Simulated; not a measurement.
**Sc: candidate structures**

Which of 2 starting structures gives the lowest energy for Sc? Each is relaxed alike.

Program: an electronic-structure code. Level of theory: DFT PBE, scalar-relativistic, plane waves, PAW. These are calculated values, not measurements.

## 1. The system as given

Symmetry: I4_1/amd, No. 141, tetragonal system. Conventional cell: a = 5.731 Å, b = 5.731 Å, c = 3.127 Å, α = 90.00°, β = 90.00°, γ = 90.00°. Around Sc (site symmetry -4m2) lie 6 Sc at 2.97 to 3.13 Å.

Coordinates:

```xyz
2
Lattice="-2.8657 2.8657 1.5633 2.8657 -2.8657 1.5633 2.8657 2.8657 -1.5633" Properties=species:S:1:pos:R:3 pbc="T T T"
Sc    0.0000    0.0000    0.0000
Sc    0.0000    2.8657    0.7816
```

This is candidate A: beta-tin type (I4_1/amd, No. 141).

## 2. Probe: one point at the start (candidate A)

Input file input.yaml:

```yaml
crystal:
  lattice:
    - [-2.8656851931, 2.8656851931, 1.5632841718]
    - [2.8656851931, -2.8656851931, 1.5632841718]
    - [2.8656851931, 2.8656851931, -1.5632841718]
  atoms:
    - { symbol: Sc, position: [0.0, 0.0, 0.0] }
    - { symbol: Sc, position: [0.75, 0.25, 0.5] }
basis:
  ecutwfc: 420
kpoints:
  mp_grid: { grid: [6, 6, 6] }
hamiltonian:
  xc: pbe
scf:
  occupations: { method: gaussian, width: 0.1 }
  lower_state_search: "off"
output:
  forces: true
  stress: true
  eigenvalues: true
```

The log of the run, shortened:

```text
Warning: RAYON_NUM_THREADS=1 ignored (pool sized by the plan → 1); use --threads N
[...]
Pseudopotentials: kind: paw
Pseudopotential: Sc, paw, valence charge 11, recommended cutoff 420 eV (normal), Sc.paw
Functional definition: PBE
[...]
Crystal: 2 atoms, lattice volume = 51.352 Å³
Basis set: ecut = 420 eV, 1005 PW (Γ), exchange–correlation on 60×60×60 points (8 copies of the dense FFT grid, shifted against one another)
Bands: 15, of which v1, the nominal top of the filled ones, is band 11 counted from 1 (10 counted from 0)
Symmetry: 16 space group operations
Space group: I41/amd (ITA 141), of the structure as read, at distance tolerance 3.7e-5 Å
k-points: 30 of 216
[...]
SCF iter   1: F=—  HF=-4270.796983 eV  |F-HF|=—  |Δ(HF+E_count)|=         —  Δρ=3.96e-3  dr2=8.23e-3  ethr=1.77e-3  ⟨swp⟩=3.0  Hψ=1892  notcnv=0
[...]
SCF iter   6: F=-4270.794784 eV  HF=-4270.794784 eV  |F-HF|=2.07e-9  |Δ(HF+E_count)|=   5.28e-8  Δρ=2.99e-6  dr2=2.55e-9  ethr=4.22e-10  ⟨swp⟩=2.0  Hψ=1440  notcnv=0
[...]
SCF converged after 6 iterations
Free energy (F): -4270.794784 eV
[...]
E sigma→0 (E₀):  -4270.785920 eV
Entropy (-TS):   -0.017729 eV (-8.864 meV/atom)
Fermi energy:    8.777267 eV
[...]
--- Forces (eV/Å), atoms counted from 1 ---
  atom   1  Sc    -0.00000000    -0.00000000     0.00000000
  atom   2  Sc     0.00000000     0.00000000     0.00000000
[...]
--- Stress (GPa, compression-positive) ---
       -1.931791       0.000000       0.000000
        0.000000      -1.931791       0.000000
        0.000000       0.000000      -1.107202
  P = ⅓ Tr σ = -1.6569 GPa (-16.569 kbar)
--- Band table (eV; the first three rows and the last of 30) ---
  k-point 0: bands = ["-40.9426", "-40.8175", "-19.7512", "-19.7512", "-19.3394", "-19.3394", "-19.2851", "-19.2791", "3.8407", "7.2959", "8.7062", "8.8452", "9.5381", "11.4308", "11.4308"]
[...]
```

It took 1.9 s on 1 thread of an Arm CPU, shared host; peak memory 0.3 GiB.

From the probe: pressure -1.7 GPa, largest force 0.00 eV/Å, gap on this mesh none (metal). By this gap the next run takes a mesh of 20×20×20.

## 3. The relaxation (candidate A)

Changes to input.yaml since step 2:

```diff
@@ -11,3 +11,3 @@
 kpoints:
-  mp_grid: { grid: [6, 6, 6] }
+  mp_grid: { grid: [20, 20, 20] }
 hamiltonian:
@@ -16,3 +16,2 @@
   occupations: { method: gaussian, width: 0.1 }
-  lower_state_search: "off"
 output:
@@ -21 +20,6 @@
   eigenvalues: true
+relax:
+  adjacent_minimum: "off"
+  f_tol: 0.01
+  max_steps: 80
+  cell: { stress_tol: 0.05 }
```

The log of the run:

```text
Warning: RAYON_NUM_THREADS=1 ignored (pool sized by the plan → 1); use --threads N
Engine: dft, aarch64-unknown-linux-gnu
[... 3 set-up lines as earlier in the session ...]
  parameter kappa = 0.804
  parameter beta = 0.06672455060314922
  exchange = pbe_x(kappa = kappa, mu = beta*pi^2/3)
  correlation = pbe_c(beta = beta)
Crystal: 2 atoms, lattice volume = 51.352 Å³
Basis set: ecut = 420 eV, 1005 PW (Γ), exchange–correlation on 60×60×60 points (8 copies of the dense FFT grid, shifted against one another)
Bands: 15, of which v1, the nominal top of the filled ones, is band 11 counted from 1 (10 counted from 0)
[... 2 set-up lines as earlier in the session ...]
k-points: 641 of 8000
Non-local potential: Sc, projectors of the file, l = 0: 3, l = 1: 2, l = 2: 3, l = 3: 1
PAW form: soft (Blöchl's): semilocal exchange-correlation on the pseudo side does not see the compensation charge
PAW one-centre angular grid: Sc, 590 points (default); XC on 64 Gauss nodes
Initial density: superposition of atomic densities (neutral atoms: chi_scale 0, normalization atom), corrected by the library's trained network
Initial wavefunctions: pseudopotential atomic-orbital guess
Functional: x = pbe(κ = 0.804, μ = 0.2195149727645171), c = pbe(β = 0.06672455060314922)
SCF iter   1: F=—  HF=-4270.793892 eV  |F-HF|=—  |Δ(HF+E_count)|=         —  Δρ=3.29e-3  dr2=6.59e-3  ethr=1.77e-3  ⟨swp⟩=3.0  Hψ=40768  notcnv=0
preconditioner: auto → Kerker (q_TF=auto, 2.369 Å⁻¹)  [metal: Δε(μ)=0.001 eV  Ē_g=2.387 eV  σ=0.100 eV  W_gap=0.01  n_scr=16 (ndim 8)  ℏωp=12.7 eV  f_vac=0.000  D(μ)=4.44/eV (n_scr^D=52)]
SCF iter   2: F=—  HF=-4270.792206 eV  |F-HF|=—  |Δ(HF+E_count)|=   1.69e-3  Δρ=1.62e-3  dr2=1.81e-3  ethr=3.00e-5  ⟨swp⟩=1.0  Hψ=14745  notcnv=0
SCF iter   3: F=—  HF=-4270.791964 eV  |F-HF|=—  |Δ(HF+E_count)|=   2.42e-4  Δρ=3.35e-4  dr2=6.86e-5  ethr=8.22e-6  ⟨swp⟩=2.0  Hψ=11232  notcnv=0
SCF iter   4: F=—  HF=-4270.791957 eV  |F-HF|=—  |Δ(HF+E_count)|=   6.36e-6  Δρ=6.07e-5  dr2=1.74e-6  ethr=3.12e-7  ⟨swp⟩=1.9  Hψ=11137  notcnv=0
iter 5 did not close the SCF: its close was put off for the readings that it lacked (scf_convergence_deferred on its scf_iter line)
SCF iter   5: F=-4270.791958 eV  HF=-4270.791958 eV  |F-HF|=2.49e-8  |Δ(HF+E_count)|=   3.25e-7  Δρ=1.48e-5  dr2=7.08e-8  ethr=7.90e-9  ⟨swp⟩=2.6  Hψ=16195  notcnv=0
SCF iter   6: F=-4270.791958 eV  HF=-4270.791958 eV  |F-HF|=1.82e-9  |Δ(HF+E_count)|=   2.98e-8  Δρ=3.08e-6  dr2=3.46e-9  ethr=3.22e-10  ⟨swp⟩=2.1  Hψ=31575  notcnv=0
SCF 1 converged in 6 iterations: F = -4270.791958 eV  dr2 = 3.46e-9
relax step   1: F+E_penalty+E_count = -4270.79195774 eV  Δ(F+E_penalty+E_count) = +0.000e0 eV  max|allowed force component| = 3.469e-18 eV/Å  Δτ_max = 0.0000 Å  P = -1.564 GPa  Ω = 51.352 Å³  (6 SCF iters, dr2 threshold 1.00e-7 eV, accepted)
Crystal: 2 atoms, lattice volume = 49.298 Å³
Basis set: ecut = 420 eV, 973 PW (Γ), exchange–correlation on 60×60×60 points (8 copies of the dense FFT grid, shifted against one another)
Initial density: handed on by an earlier stage of this run
Initial wavefunctions: those handed on with the density
iter 1 solved again at ethr=1.04e-6 eV; its pass at ethr=3.10e-3 eV (dr2=2.29e-4 eV) is discarded
SCF iter   1: F=—  HF=-4270.802274 eV  |F-HF|=—  |Δ(HF+E_count)|=         —  Δρ=7.28e-4  dr2=2.10e-4  ethr=1.04e-6  ⟨swp⟩=2.1  Hψ=68321  notcnv=0
preconditioner: auto → Kerker (q_TF=auto, 2.385 Å⁻¹)  [metal: Δε(μ)=0.000 eV  Ē_g=2.446 eV  σ=0.100 eV  W_gap=0.00  n_scr=16 (ndim 8)  ℏωp=13.0 eV  f_vac=0.000  D(μ)=4.44/eV (n_scr^D=52)]
SCF iter   2: F=—  HF=-4270.802331 eV  |F-HF|=—  |Δ(HF+E_count)|=   5.74e-5  Δρ=4.64e-4  dr2=8.99e-5  ethr=9.56e-7  ⟨swp⟩=1.2  Hψ=9757  notcnv=0
SCF iter   3: F=—  HF=-4270.802376 eV  |F-HF|=—  |Δ(HF+E_count)|=   4.53e-5  Δρ=7.37e-5  dr2=2.77e-6  ethr=4.09e-7  ⟨swp⟩=2.0  Hψ=11380  notcnv=0
iter 4 did not close the SCF: its close was put off for the readings that it lacked (scf_convergence_deferred on its scf_iter line)
SCF iter   4: F=-4270.802377 eV  HF=-4270.802377 eV  |F-HF|=4.40e-9  |Δ(HF+E_count)|=   5.91e-7  Δρ=1.61e-5  dr2=1.27e-7  ethr=1.26e-8  ⟨swp⟩=1.2  Hψ=9849  notcnv=0
iter 5 did not close the SCF: its close was put off for the readings that it lacked (scf_convergence_deferred on its scf_iter line)
SCF iter   5: F=-4270.802377 eV  HF=-4270.802377 eV  |F-HF|=9.93e-10  |Δ(HF+E_count)|=   3.02e-9  Δρ=2.71e-6  dr2=3.30e-9  ethr=5.79e-10  ⟨swp⟩=1.4  Hψ=10388  notcnv=0
SCF iter   6: F=-4270.802377 eV  HF=-4270.802377 eV  |F-HF|=2.64e-11  |Δ(HF+E_count)|=  3.37e-10  Δρ=5.65e-7  dr2=7.32e-11  ethr=1.50e-11  ⟨swp⟩=1.0  Hψ=29317  notcnv=0
SCF 2 converged in 6 iterations: F = -4270.802377 eV  dr2 = 7.32e-11
relax step   2: F+E_penalty+E_count = -4270.80237691 eV  Δ(F+E_penalty+E_count) = -1.042e-2 eV  max|allowed force component| = 3.469e-18 eV/Å  Δτ_max = 0.0000 Å  P = +0.140 GPa  Ω = 49.298 Å³  energy of the carried Pulay correction = +3.020e-4 eV  (6 SCF iters, dr2 threshold 2.00e-7 eV, accepted)
Crystal: 2 atoms, lattice volume = 49.400 Å³
Basis set: ecut = 420 eV, 981 PW (Γ), exchange–correlation on 60×60×60 points (8 copies of the dense FFT grid, shifted against one another)
iter 1 solved again at ethr=3.80e-7 eV; its pass at ethr=3.10e-3 eV (dr2=8.37e-5 eV) is discarded
SCF iter   1: F=—  HF=-4270.802750 eV  |F-HF|=—  |Δ(HF+E_count)|=         —  Δρ=4.35e-4  dr2=1.22e-4  ethr=3.80e-7  ⟨swp⟩=2.0  Hψ=63080  notcnv=0
preconditioner: auto → Kerker (q_TF=auto, 2.384 Å⁻¹)  [metal: Δε(μ)=0.000 eV  Ē_g=2.440 eV  σ=0.100 eV  W_gap=0.00  n_scr=16 (ndim 8)  ℏωp=12.9 eV  f_vac=0.000  D(μ)=4.49/eV (n_scr^D=54)]
SCF iter   2: F=—  HF=-4270.802732 eV  |F-HF|=—  |Δ(HF+E_count)|=   1.85e-5  Δρ=2.21e-4  dr2=3.58e-5  ethr=3.80e-7  ⟨swp⟩=1.0  Hψ=9626  notcnv=0
SCF iter   3: F=—  HF=-4270.802722 eV  |F-HF|=—  |Δ(HF+E_count)|=   9.27e-6  Δρ=4.19e-5  dr2=1.15e-6  ethr=1.63e-7  ⟨swp⟩=1.1  Hψ=9720  notcnv=0
iter 4 did not close the SCF: its close was put off for the readings that it lacked (scf_convergence_deferred on its scf_iter line)
SCF iter   4: F=-4270.802722 eV  HF=-4270.802722 eV  |F-HF|=8.17e-10  |Δ(HF+E_count)|=   2.62e-7  Δρ=1.03e-5  dr2=4.84e-8  ethr=5.23e-9  ⟨swp⟩=1.1  Hψ=9712  notcnv=0
iter 5 did not close the SCF: its close was put off for the readings that it lacked (scf_convergence_deferred on its scf_iter line)
SCF iter   5: F=-4270.802722 eV  HF=-4270.802722 eV  |F-HF|=5.20e-10  |Δ(HF+E_count)|=   4.91e-9  Δρ=2.97e-6  dr2=3.24e-9  ethr=2.20e-10  ⟨swp⟩=2.9  Hψ=16066  notcnv=0
SCF iter   6: F=-4270.802722 eV  HF=-4270.802722 eV  |F-HF|=6.28e-11  |Δ(HF+E_count)|=  9.73e-11  Δρ=5.99e-7  dr2=1.47e-10  ethr=1.47e-11  ⟨swp⟩=1.0  Hψ=29236  notcnv=0
SCF 3 converged in 6 iterations: F = -4270.802722 eV  dr2 = 1.47e-10
relax step   3: F+E_penalty+E_count = -4270.80272199 eV  Δ(F+E_penalty+E_count) = -3.451e-4 eV  max|allowed force component| = 0.000e0 eV/Å  Δτ_max = 0.0000 Å  P = -0.000 GPa  Ω = 49.400 Å³  energy of the carried Pulay correction = +2.872e-4 eV  (6 SCF iters, dr2 threshold 2.00e-7 eV, accepted)
Initial wavefunctions: pseudopotential atomic-orbital guess (no wavefunctions were taken with the density)
iter 1 solved again at ethr=6.61e-10 eV; its pass at ethr=3.10e-3 eV (dr2=1.45e-7 eV) is discarded
SCF iter   1: F=—  HF=-4270.802426 eV  |F-HF|=—  |Δ(HF+E_count)|=         —  Δρ=5.77e-5  dr2=2.11e-7  ethr=6.61e-10  ⟨swp⟩=3.0  Hψ=68267  notcnv=0
preconditioner: auto → Kerker (q_TF=auto, 2.384 Å⁻¹)  [metal: Δε(μ)=0.000 eV  Ē_g=2.441 eV  σ=0.100 eV  W_gap=0.00  n_scr=16 (ndim 8)  ℏωp=12.9 eV  f_vac=0.000  D(μ)=4.47/eV (n_scr^D=54)]
SCF iter   2: F=—  HF=-4270.802432 eV  |F-HF|=—  |Δ(HF+E_count)|=   5.74e-6  Δρ=3.04e-5  dr2=5.93e-8  ethr=6.61e-10  ⟨swp⟩=2.0  Hψ=16597  notcnv=0
SCF iter   3: F=—  HF=-4270.802432 eV  |F-HF|=—  |Δ(HF+E_count)|=   7.27e-8  Δρ=2.03e-6  dr2=3.66e-10  ethr=2.70e-10  ⟨swp⟩=2.0  Hψ=16525  notcnv=0
iter 4 did not close the SCF: its close was put off for the readings that it lacked (scf_convergence_deferred on its scf_iter line)
SCF iter   4: F=-4270.802432 eV  HF=-4270.802432 eV  |F-HF|=1.18e-11  |Δ(HF+E_count)|=  3.14e-10  Δρ=1.45e-7  dr2=5.29e-12  ethr=1.66e-12  ⟨swp⟩=2.2  Hψ=12357  notcnv=0
iter 5 did not close the SCF: its close was put off for the readings that it lacked (scf_convergence_deferred on its scf_iter line)
SCF iter   5: F=-4270.802432 eV  HF=-4270.802432 eV  |F-HF|=0.00e0  |Δ(HF+E_count)|=  1.27e-11  Δρ=3.43e-8  dr2=6.39e-13  ethr=1.00e-12  ⟨swp⟩=1.0  Hψ=9615  notcnv=0
iter 6 did not close the SCF: its close was put off for the readings that it lacked (scf_convergence_deferred on its scf_iter line)
SCF iter   6: F=-4270.802432 eV  HF=-4270.802432 eV  |F-HF|=1.82e-12  |Δ(HF+E_count)|=  9.09e-13  Δρ=6.16e-9  dr2=1.20e-14  ethr=1.00e-12  ⟨swp⟩=1.0  Hψ=9615  notcnv=0
iter 7 did not close the SCF: its close was put off for the readings that it lacked (scf_convergence_deferred on its scf_iter line)
SCF iter   7: F=-4270.802432 eV  HF=-4270.802432 eV  |F-HF|=0.00e0  |Δ(HF+E_count)|=  9.09e-13  Δρ=1.37e-9  dr2=7.11e-16  ethr=1.00e-12  ⟨swp⟩=1.0  Hψ=9615  notcnv=0
SCF iter   8: F=-4270.802432 eV  HF=-4270.802432 eV  |F-HF|=9.09e-13  |Δ(HF+E_count)|=  9.09e-13  Δρ=2.25e-10  dr2=1.28e-17  ethr=1.00e-12  ⟨swp⟩=2.0  Hψ=25272  notcnv=0
SCF 4 converged in 8 iterations: F = -4270.802432 eV  dr2 = 1.28e-17
relax step   4: F+E_penalty+E_count = -4270.80243213 eV  Δ(F+E_penalty+E_count) = +2.899e-4 eV  max|allowed force component| = 0.000e0 eV/Å  Δτ_max = 0.0000 Å  P = -0.001 GPa  Ω = 49.400 Å³  stress off target by 7.88e-3 GPa  SCF on the basis re-selected at this cell (its energy is not comparable with the rows above)  (8 SCF iters)
basis re-selected at this cell: Δ(F+E_penalty+E_count) = +2.899e-4 eV, ΔP = -0.000 GPa vs the last step (what re-selecting the basis moved, of the pressure what is left beyond the Pulay correction that the steps carried, after the strain that the cell walked since its last selection, with what the two solves' SCF thresholds leave and, on support functions, any second-order correction that the steps lacked; it is no measure of the basis error at this ecutwfc). This SCF's stress stands 7.88e-3 GPa from its target on what of the cell is left free (relax.cell.stress_tol is 5.00e-2 GPa) and its largest allowed force component is 0.00e0 eV/Å (relax.f_tol is 1.00e-2 eV/Å): within both
SCF converged after 8 iterations
Free energy (F): -4270.802432 eV
Harris-Foulkes:  -4270.802432 eV  (|F-HF|=9.09e-13)
Internal energy: -4270.780092 eV  (E = F + TS)
E sigma→0 (E₀):  -4270.791262 eV
Entropy (-TS):   -0.022340 eV (-11.170 meV/atom)
Fermi energy:    9.237880 eV
--- Per-component energies (eV) ---
  E_band       = -341.685524
  E_kinetic    = 521.077355
  E_local      = -1720.335089  (includes V_loc(G=0)·N_el)
  E_nonlocal   = 168.086986
  E_hartree    = 590.036430
  E_xc         = -208.036880
  E_vxc        = -257.467856  (∫ρ·V_xc dr)
  E_paw        = -1911.622665  (= ΣΔE_a)
  E_vpaw       = -233.119798  (= ΣTr[D̂ρ^β])
  E_aug_tail   = 0.000019  (compensation charges beyond the density's cutoff)
  E_ewald      = -1709.986247
  E_smearing   = -0.022340  (= −TS)
  E_closure    = 0.000000  (closes the sum)
  Σ components = -4270.802432   (vs F -4270.802432, Δ=0.00e0)
--- Forces (eV/Å), atoms counted from 1 ---
  atom   1  Sc     0.00000000    -0.00000000     0.00000000
  atom   2  Sc     0.00000000    -0.00000000     0.00000000
  max |Σ_I F_I| component: 2.78e-17 eV/Å
--- Stress (GPa, compression-positive) ---
       -0.004829       0.000000      -0.000000
        0.000000      -0.004829      -0.000000
       -0.000000       0.000000       0.007878
  P = ⅓ Tr σ = -0.0006 GPa (-0.006 kbar)
--- Band table (eV; the first three rows and the last of 641) ---
  k-point 0: bands = ["-40.4217", "-40.2716", "-19.2566", "-19.2566", "-18.7841", "-18.7841", "-18.7500", "-18.7427", "4.2075", "7.6299", "9.1351", "9.3165", "10.0300", "11.9295", "11.9295"]
  k-point 1: bands = ["-40.4208", "-40.2725", "-19.2543", "-19.2542", "-18.7918", "-18.7875", "-18.7452", "-18.7424", "4.2360", "7.6428", "9.1441", "9.3014", "10.0149", "11.9298", "11.9401"]
  k-point 2: bands = ["-40.4180", "-40.2752", "-19.2472", "-19.2468", "-18.8090", "-18.7979", "-18.7415", "-18.7368", "4.3208", "7.6784", "9.1711", "9.2594", "9.9725", "11.9235", "11.9664"]
  k-point 640: bands = ["-40.3451", "-40.3451", "-19.3439", "-19.3439", "-18.7492", "-18.7492", "-18.7297", "-18.7297", "7.6377", "7.6377", "9.0893", "9.0893", "9.9557", "9.9557", "11.6223"]
--- Relaxed structure (3 steps of the walk, 3 accepted, 1 SCFs on fresh bases) ---
  F+E_penalty+E_count = -4270.80243213 eV   max|allowed force component| = 0.000e0 eV/Å   (the final SCF, on the basis selected at the relaxed cell)
  cell:  # Å, volume = 49.3997 Å³
    - [-2.8184134782782957, 2.8184134782782957, 1.5547312413666305]
    - [2.8184134782782957, -2.8184134782782957, 1.5547312413666305]
    - [2.8184134782782957, 2.8184134782782957, -1.5547312413666305]
  atoms:
    - { symbol: Sc, position: [4.200413283846766e-36, 3.2959514686131403e-72, 4.200413283846766e-36] }
    - { symbol: Sc, position: [0.75, 0.24999999999999997, 0.49999999999999994] }
```

Wall time 1.8 min (1 thread of an Arm CPU, shared host); peak memory 0.71 GiB.

The steps of the relaxation:

```csv
step,E - E(step 1) (eV/cell),largest force component (eV/Å),pressure (GPa),volume (Å³)
1,0.0000,0.0000,-1.56,51.35
2,-0.0104,0.0000,0.14,49.30
3,-0.0108,0.0000,0.00,49.40
4,-0.0105,0.0000,0.00,49.40
```

Step 1 is the start. Step 4 repeats the geometry before it on a plane-wave basis chosen anew for that cell, so its energy need not be comparable with the rows above.

Lengths and angles in the start's conventional setting:

|  | before | after | change |
| --- | --- | --- | --- |
| a (Å) | 5.731 | 5.637 | -1.6 % |
| b (Å) | 5.731 | 5.637 | -1.6 % |
| c (Å) | 3.127 | 3.109 | -0.5 % |
| volume (Å³/atom) | 25.68 | 24.70 | -3.8 % |
| shortest distance (Å) | 2.970 | 2.924 | -1.6 % |
| space group (0.01 Å) | I4_1/amd | I4_1/amd | same |

Forces and stress were held to the start's 16 operations: a distortion of lower symmetry was not tested.

## 4. Candidate B: diamond type (Fd-3m, No. 227)

The structure is cubic, space group Fd-3m (No. 227). Conventional cell: a = 6.114 Å, b = 6.114 Å, c = 6.114 Å, α = 90.00°, β = 90.00°, γ = 90.00°. Sc (site symmetry -43m) is surrounded by 4 Sc at 2.65 Å.

```cif
data_structure
_symmetry_space_group_name_H-M 'Fd-3m:1'
_symmetry_Int_Tables_number 227
_cell_length_a 6.1145
_cell_length_b 6.1145
_cell_length_c 6.1145
_cell_angle_alpha 90.000
_cell_angle_beta 90.000
_cell_angle_gamma 90.000
_cell_volume 228.60
loop_
_atom_site_label
_atom_site_type_symbol
_atom_site_symmetry_multiplicity
_atom_site_Wyckoff_symbol
_atom_site_fract_x
_atom_site_fract_y
_atom_site_fract_z
_atom_site_occupancy
Sc1 Sc 8 a 0.50000 0.00000 0.50000 1
```

## 5. A first look at the start (candidate B)

Input file input.yaml:

```yaml
crystal:
  lattice:
    - [0.0, 3.057245911, 3.057245911]
    - [3.057245911, 0.0, 3.057245911]
    - [3.057245911, 3.057245911, 0.0]
  atoms:
    - { symbol: Sc, position: [0.5, 0.5, 0.5] }
    - { symbol: Sc, position: [0.75, 0.75, 0.75] }
basis:
  ecutwfc: 420
kpoints:
  mp_grid: { grid: [6, 6, 6] }
hamiltonian:
  xc: pbe
scf:
  occupations: { method: gaussian, width: 0.1 }
  lower_state_search: "off"
output:
  forces: true
  stress: true
  eigenvalues: true
```

The log of the run, shortened:

```text
[...]
SCF converged after 6 iterations
Free energy (F): -4267.587668 eV
[...]
E sigma→0 (E₀):  -4267.581659 eV
Entropy (-TS):   -0.012017 eV (-6.009 meV/atom)
Fermi energy:    7.497137 eV
[...]
--- Forces (eV/Å), atoms counted from 1 ---
  atom   1  Sc    -0.00000000     0.00000000     0.00000000
  atom   2  Sc     0.00000000     0.00000000     0.00000000
[...]
--- Stress (GPa, compression-positive) ---
        2.252567      -0.000000       0.000000
       -0.000000       2.252567      -0.000000
       -0.000000       0.000000       2.252567
  P = ⅓ Tr σ = 2.2526 GPa (22.526 kbar)
--- Band table (eV; the first three rows and the last of 16) ---
  k-point 0: bands = ["-42.2707", "-41.8618", "-21.1004", "-21.1004", "-21.1004", "-20.4678", "-20.4678", "-20.4678", "3.1635", "7.3556", "7.3556", "7.8014", "7.8014", "7.8014", "9.3783"]
[...]
```

Wall time 1.4 s (1 thread of an Arm CPU, shared host); peak memory 0.28 GiB.

Read-out: pressure 2.3 GPa, largest force 0.00 eV/Å, gap on this mesh none (metal). The gap decides the next run's mesh: 16×16×16 points.

(Continued in part 2 of 2.)
